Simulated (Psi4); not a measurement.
# r2SCAN/def2-SVP run of C2H3ClSi (SMILES ClC1=C[SiH2]1), part 2 of 2

Psi4 1.11.

### Step 3. The triplet

Input file c2h3clsi.py:

```python
import psi4

psi4.set_memory(1600000000)
psi4.set_num_threads(1)
psi4.core.set_output_file('psi4.out', False)

molecule = psi4.geometry("""
0 3
Cl    -2.20946778    -4.33370892     0.77762230
C     -0.67652195    -1.54938645     0.30840330
C      1.58132282    -0.62360962     0.88193518
Si    -0.35130009     1.64708529    -0.82940080
H      3.26450188    -1.27329746     1.84361681
H     -1.58321255     3.80080615     0.47016386
H      0.09032891     2.20379861    -3.53870114
units au
symmetry c1
no_reorient
no_com
""")

psi4.set_options({
    'basis': 'def2-SVP',
    'reference': 'uks',
    'puream': True,
    'e_convergence': 1e-09,
    'd_convergence': 1e-08,
    'scf_type': 'pk',
    'dft_radial_points': 99,
    'dft_spherical_points': 590,
    'maxiter': 100,
})

energy_value, wavefunction = psi4.gradient("r2scan", return_wfn=True)
psi4.oeprop(wavefunction, "WIBERG_LOWDIN_INDICES", "MULLIKEN_CHARGES", "LOWDIN_CHARGES", title="R2SCAN")
print('gradient / Eh bohr^-1')
print(energy_value.np.round(6))
print(f'energy = {wavefunction.energy():.10f} Eh')
```

The run is started by

```
$ python c2h3clsi.py
```

psi4.out:

```text
gradient() will perform analytic gradient computation.

   => Loading Basis Set <=

    Name: DEF2-SVP
    Role: ORBITAL
    Keyword: BASIS

         ---------------------------------------------------------
                                   SCF
                              UKS Reference
                        1 Threads,   1525 MiB Core
         ---------------------------------------------------------

  ==> Geometry <==

    Molecular point group: c1
    Full point group: C1

    Geometry (in Bohr), charge = 0, multiplicity = 3:

       Center              X                  Y                   Z               Mass
    ------------   -----------------  -----------------  -----------------  -----------------
         CL          -2.209467780000    -4.333708920000     0.777622300000    34.968852682000
         C           -0.676521950000    -1.549386450000     0.308403300000    12.000000000000
         C            1.581322820000    -0.623609620000     0.881935180000    12.000000000000
         SI          -0.351300090000     1.647085290000    -0.829400800000    27.976926534650
         H            3.264501880000    -1.273297460000     1.843616810000     1.007825032230
         H           -1.583212550000     3.800806150000     0.470163860000     1.007825032230
         H            0.090328910000     2.203798610000    -3.538701140000     1.007825032230

  Running in c1 symmetry.

  Rotational constants: A =      0.50547  B =      0.06212  C =      0.05645 [cm^-1]
  Rotational constants: A =  15153.65308  B =   1862.45177  C =   1692.28272 [MHz]
  Nuclear repulsion =  179.922318783884947

  Charge       = 0
  Multiplicity = 3
  Electrons    = 46
  Nalpha       = 24
  Nbeta        = 22

  ==> Algorithm <==

  SCF Algorithm Type is PK.
  DIIS enabled.
  MOM disabled.
  Fractional occupation disabled.
  Guess Type is SAD.
  Energy threshold   = 1.00e-09
  Density threshold  = 1.00e-08
  Integral threshold = 1.00e-12

  ==> Primary Basis <==

  Basis Set: DEF2-SVP
    Blend: DEF2-SVP
    Number of shells: 37
    Number of basis functions: 79
    Number of Cartesian functions: 83
    Spherical Harmonics?: true
    Max angular momentum: 2

  ==> DFT Potential <==

   => LibXC <=

    Version 7.1.2

   => Composite Functional: R2SCAN <=

    r2SCAN Meta-GGA XC Functional  (0.1021/acs.jpclett.0c02405)

    Deriv               =              1
    GGA                 =           TRUE
    Meta                =           TRUE

    Exchange Hybrid     =          FALSE
    MP2 Hybrid          =          FALSE

   => Exchange Functionals <=

    1.0000   XC_MGGA_X_R2SCAN

   => Correlation Functionals <=

    1.0000   XC_MGGA_C_R2SCAN

   => LibXC Density Thresholds  <==

    XC_MGGA_C_R2SCAN:  1.00E-15
    XC_MGGA_X_R2SCAN:  1.00E-11

   => Molecular Quadrature <=

    Radial Scheme          =       TREUTLER
    Pruning Scheme         =           NONE
    Nuclear Scheme         =       TREUTLER

    Blocking Scheme        =         OCTREE
    BS radius alpha        =              1
    Pruning alpha          =              1
    Radial Points          =             99
    Spherical Points       =            590
    Total Points           =         386698
    Total Blocks           =           2782
    Max Points             =            256
    Max Functions          =             77
    Weights Tolerance      =       1.00E-15

  ==> Integral Setup <==

  Using in-core PK algorithm.
   Calculation information:
      Number of atoms:                   7
      Number of AO shells:              37
      Number of primitives:             75
      Number of atomic orbitals:        83
      Number of basis functions:        79

      Integral cutoff                 1.00e-12
      Number of threads:                 1

  Performing in-core PK
  Using 9988760 doubles for integral storage.
  We computed 223535 shell quartets total.
  Whereas there are 247456 unique shell quartets.

  ==> DiskJK: Disk-Based J/K Matrices <==

    J tasked:                  Yes
    K tasked:                   No
    wK tasked:                  No
    Memory [MiB]:              297
    Schwarz Cutoff:          1E-12

  Cached 33.4% of DFT collocation blocks in 0.572 [GiB].

  Minimum eigenvalue in the overlap matrix is 2.3200125750E-03.
  Reciprocal condition number of the overlap matrix is 4.6023660010E-04.
    Using symmetric orthogonalization.

  ==> Pre-Iterations <==

  SCF Guess: Superposition of Atomic Densities via on-the-fly atomic UHF (no occupation information).

   -------------------------
    Irrep   Nso     Nmo
   -------------------------
     A         79      79
   -------------------------
    Total      79      79
   -------------------------

  ==> Iterations <==

                        Total Energy        Delta E     RMS |[F,P]|

   @UKS iter SAD:  -827.15139926328163   -8.27151e+02   0.00000e+00
   @UKS iter   1:  -826.28916712551450    8.62232e-01   1.38428e-02 DIIS/ADIIS
   @UKS iter   2:  -823.94941449082307    2.33975e+00   2.63539e-02 DIIS/ADIIS
   @UKS iter   3:  -826.99063996349321   -3.04123e+00   4.33605e-03 DIIS/ADIIS
   @UKS iter   4:  -827.04397278048737   -5.33328e-02   2.31334e-03 DIIS/ADIIS
   @UKS iter   5:  -827.06596479603422   -2.19920e-02   8.51365e-04 DIIS/ADIIS
   @UKS iter   6:  -827.06892379273427   -2.95900e-03   2.10383e-04 DIIS/ADIIS
   @UKS iter   7:  -827.06913576463035   -2.11972e-04   4.98435e-05 DIIS
   @UKS iter   8:  -827.06914428486721   -8.52024e-06   3.72780e-05 DIIS
   @UKS iter   9:  -827.06915138530826   -7.10044e-06   9.06541e-06 DIIS
   @UKS iter  10:  -827.06915210087834   -7.15570e-07   3.65421e-06 DIIS
   @UKS iter  11:  -827.06915221783652   -1.16958e-07   1.02389e-06 DIIS
   @UKS iter  12:  -827.06915222732277   -9.48626e-09   2.93053e-07 DIIS
   @UKS iter  13:  -827.06915222797443   -6.51653e-10   9.81583e-08 DIIS
   @UKS iter  14:  -827.06915222804355   -6.91216e-11   4.26382e-08 DIIS
   @UKS iter  15:  -827.06915222805480   -1.12550e-11   2.00368e-08 DIIS
   @UKS iter  16:  -827.06915222805583   -1.02318e-12   1.43344e-08 DIIS
   @UKS iter  17:  -827.06915222805776   -1.93268e-12   1.90339e-09 DIIS
  Energy and wave function converged.
[... 8 lines left out ...]
   @Spin Contamination Metric:   2.012043667E-02
   @S^2 Expected:                2.000000000E+00
   @S^2 Observed:                2.020120437E+00
   @S   Expected:                1.000000000E+00
   @S   Observed:                1.000000000E+00
[... 40 lines left out ...]
    Final Occupation by Irrep:
[... 6 lines left out ...]
  @UKS Final Energy:  -827.06915222805776
[... 3 lines left out ...]
    Nuclear Repulsion Energy =            179.9223187838849469
    One-Electron Energy =               -1497.5470689303726886
    Two-Electron Energy =                 551.5990993014606829
    DFT Exchange-Correlation Energy =     -61.0435013830307227
    Empirical Dispersion Energy =           0.0000000000000000
    VV10 Nonlocal Energy =                  0.0000000000000000
    Total Energy =                       -827.0691522280577601
[... 23 lines left out ...]
 Dipole X            :         35.3827627          -35.2787301            0.1040327
 Dipole Y            :         59.3616358          -58.9205267            0.4411091
 Dipole Z            :         -7.6573767            7.5250783           -0.1322984
[... 39 lines left out ...]
  ==> DirectJKGrad: Integral-Direct SCF Gradients <==

    Gradient:                    1
    J tasked:                  Yes
    K tasked:                   No
    wK tasked:                  No
    Integrals threads:           1
    Schwarz Cutoff:          1E-12

  ==> DFT Potential <==

   => LibXC <=

    Version 7.1.2

   => Composite Functional: R2SCAN <=

    r2SCAN Meta-GGA XC Functional  (0.1021/acs.jpclett.0c02405)

    Deriv               =              1
    GGA                 =           TRUE
    Meta                =           TRUE

    Exchange Hybrid     =          FALSE
    MP2 Hybrid          =          FALSE

   => Exchange Functionals <=

    1.0000   XC_MGGA_X_R2SCAN

   => Correlation Functionals <=

    1.0000   XC_MGGA_C_R2SCAN

   => LibXC Density Thresholds  <==

    XC_MGGA_C_R2SCAN:  1.00E-15
    XC_MGGA_X_R2SCAN:  1.00E-11

   => Molecular Quadrature <=

    Radial Scheme          =       TREUTLER
    Pruning Scheme         =           NONE
    Nuclear Scheme         =       TREUTLER

    Blocking Scheme        =         OCTREE
    BS radius alpha        =              1
    Pruning alpha          =              1
    Radial Points          =             99
    Spherical Points       =            590
    Total Points           =         386698
    Total Blocks           =           2782
    Max Points             =            256
    Max Functions          =             77
    Weights Tolerance      =       1.00E-15

  -Total Gradient:
     Atom            X                  Y                   Z
    ------   -----------------  -----------------  -----------------
       1       -0.003435122254    -0.001803734688    -0.000707386179
       2        0.174490650898     0.067975027783     0.045731478355
       3       -0.172162418431    -0.056552147467    -0.049310203176
       4        0.008700741625    -0.009941332813     0.007601648016
       5       -0.006012898260    -0.001436756551    -0.001946165341
       6        0.000077430936    -0.000851349736    -0.003426525418
       7       -0.002296095196     0.001423631645     0.002263730999

	total time  =          5 seconds =       0.08 minutes

Properties will be evaluated at   0.000000,   0.000000,   0.000000 [a0]

Properties computed using the R2SCAN density matrix

  Mulliken Charges: (a.u.)
   Center  Symbol    Alpha    Beta     Spin     Total
       1    CL     8.61696  8.42963  0.18733 -0.04660
       2     C     3.47588  2.61617  0.85971 -0.09206
       3     C     3.63459  2.55972  1.07487 -0.19431
       4    SI     6.71730  6.91206 -0.19476  0.37063
       5     H     0.44991  0.50630 -0.05639  0.04379
       6     H     0.55267  0.48806  0.06462 -0.04073
       7     H     0.55267  0.48805  0.06462 -0.04073

   Total alpha = 24.00000, Total beta = 22.00000, Total charge =  0.00000

  Lowdin Charges: (a.u.)
   Center  Symbol    Alpha    Beta     Spin     Total
       1    CL     8.50886  8.29069  0.21817  0.20045
       2     C     3.57687  2.78624  0.79063 -0.36312
       3     C     3.55556  2.61489  0.94067 -0.17045
       4    SI     6.75756  6.79714 -0.03958  0.44529
       5     H     0.49050  0.49095 -0.00045  0.01855
       6     H     0.55532  0.51004  0.04528 -0.06536
       7     H     0.55532  0.51004  0.04528 -0.06536

  Total alpha = 24.00000, Total beta = 22.00000, Total charge =  0.00000

  Wiberg Bond Indices using Orthogonal Lowdin Orbitals:

  Total Bond Index:
  Irrep: 1 Size: 7 x 7

                 1                   2                   3                   4                   5

    1     0.00000000000000     1.47334335209223     0.13030084670413     0.12517525518052     0.00769272031575
    2     1.47334335209223     0.00000000000000     1.27307916162961     1.10418190312080     0.06688378787977
    3     0.13030084670413     1.27307916162961     0.00000000000000     1.07067923672228     0.97825008839826
    4     0.12517525518052     1.10418190312080     1.07067923672228     0.00000000000000     0.05951521475041
    5     0.00769272031575     0.06688378787977     0.97825008839826     0.05951521475041     0.00000000000000
    6     0.01180196539565     0.02782957117428     0.03106104454337     0.94458312397145     0.00094987448532
    7     0.01180213757513     0.02782853075450     0.03106172843574     0.94458031710511     0.00095006878561

                 6                   7

    1     0.01180196539565     0.01180213757513
    2     0.02782957117428     0.02782853075450
    3     0.03106104454337     0.03106172843574
    4     0.94458312397145     0.94458031710511
    5     0.00094987448532     0.00095006878561
    6     0.00000000000000     0.01709524105680
    7     0.01709524105680     0.00000000000000

  Alpha Contribution:
  Irrep: 1 Size: 7 x 7

                 1                   2                   3                   4                   5

    1     0.00000000000000     0.62962331478106     0.05152736142739     0.06150972209086     0.00432492978339
    2     0.62962331478106     0.00000000000000     0.67207198170385     0.58159270787762     0.03666581319205
    3     0.05152736142739     0.67207198170385     0.00000000000000     0.55757358062623     0.50740023166813
    4     0.06150972209086     0.58159270787762     0.55757358062623     0.00000000000000     0.03072372256505
    5     0.00432492978339     0.03666581319205     0.50740023166813     0.03072372256505     0.00000000000000
    6     0.00136270209943     0.01171122601932     0.01110067103748     0.47923636080593     0.00050816254746
    7     0.00136288247313     0.01171211306635     0.01109998816898     0.47923478157368     0.00050818390458

                 6                   7

    1     0.00136270209943     0.00136288247313
    2     0.01171122601932     0.01171211306635
    3     0.01110067103748     0.01109998816898
    4     0.47923636080593     0.47923478157368
    5     0.00050816254746     0.00050818390458
    6     0.00000000000000     0.01070456939762
    7     0.01070456939762     0.00000000000000

  Beta Contribution:
  Irrep: 1 Size: 7 x 7

                 1                   2                   3                   4                   5

    1     0.00000000000000     0.84372003731117     0.07877348527673     0.06366553308966     0.00336779053236
    2     0.84372003731117     0.00000000000000     0.60100717992576     0.52258919524319     0.03021797468772
    3     0.07877348527673     0.60100717992576     0.00000000000000     0.51310565609604     0.47084985673013
    4     0.06366553308966     0.52258919524319     0.51310565609604     0.00000000000000     0.02879149218536
    5     0.00336779053236     0.03021797468772     0.47084985673013     0.02879149218536     0.00000000000000
    6     0.01043926329623     0.01611834515495     0.01996037350589     0.46534676316552     0.00044171193786
    7     0.01043925510200     0.01611641768815     0.01996174026676     0.46534553553143     0.00044188488102

                 6                   7

    1     0.01043926329623     0.01043925510200
    2     0.01611834515495     0.01611641768815
    3     0.01996037350589     0.01996174026676
    4     0.46534676316552     0.46534553553143
    5     0.00044171193786     0.00044188488102
    6     0.00000000000000     0.00639067165919
    7     0.00639067165919     0.00000000000000

  Atomic Valences:

 #  #
 Irrep: 1
      1:    1.760116277263420
      2:    3.973146306651187
      3:    3.514432106433382
      4:    4.248715050850575
      5:    1.114241754615116
      6:    1.033320820626881
      7:    1.033318023712889
```

On the terminal:

```text
gradient / Eh bohr^-1
[[-3.43500e-03 -1.80400e-03 -7.07000e-04]
 [ 1.74491e-01  6.79750e-02  4.57310e-02]
 [-1.72162e-01 -5.65520e-02 -4.93100e-02]
 [ 8.70100e-03 -9.94100e-03  7.60200e-03]
 [-6.01300e-03 -1.43700e-03 -1.94600e-03]
 [ 7.70000e-05 -8.51000e-04 -3.42700e-03]
 [-2.29600e-03  1.42400e-03  2.26400e-03]]
energy = -827.0691522281 Eh
```

Run time: 56 s. Hardware: 1 thread of Intel Xeon Platinum 8488C (Sapphire Rapids), shared host; peak memory 0.89 GiB.

### Step 4. Results

This closing draws on all 2 parts.

Level: r2SCAN/def2-SVP.

```
                                        quantity          value
                           singlet: total energy  -827.23296 Eh
                          singlet: dipole moment         1.12 D
                            singlet: HOMO energy       -6.80 eV
                            singlet: LUMO energy       -1.08 eV
                          singlet: HOMO–LUMO gap        5.72 eV
               singlet: largest force on an atom     0.515 eV/Å
                           triplet: total energy  -827.06915 Eh
                          triplet: dipole moment         1.20 D
     triplet: HOMO energy (highest over α and β)       -2.45 eV
                                   triplet: ⟨S²⟩          2.020
               triplet: largest force on an atom     9.912 eV/Å
vertical energy of the triplet above the singlet       4.457 eV
```

At this shape the triplet lies 4.46 eV (103 kcal/mol) above the singlet. The largest force (singlet) is 0.52 eV/Å: the shape isn't a stationary point for this species at this level.
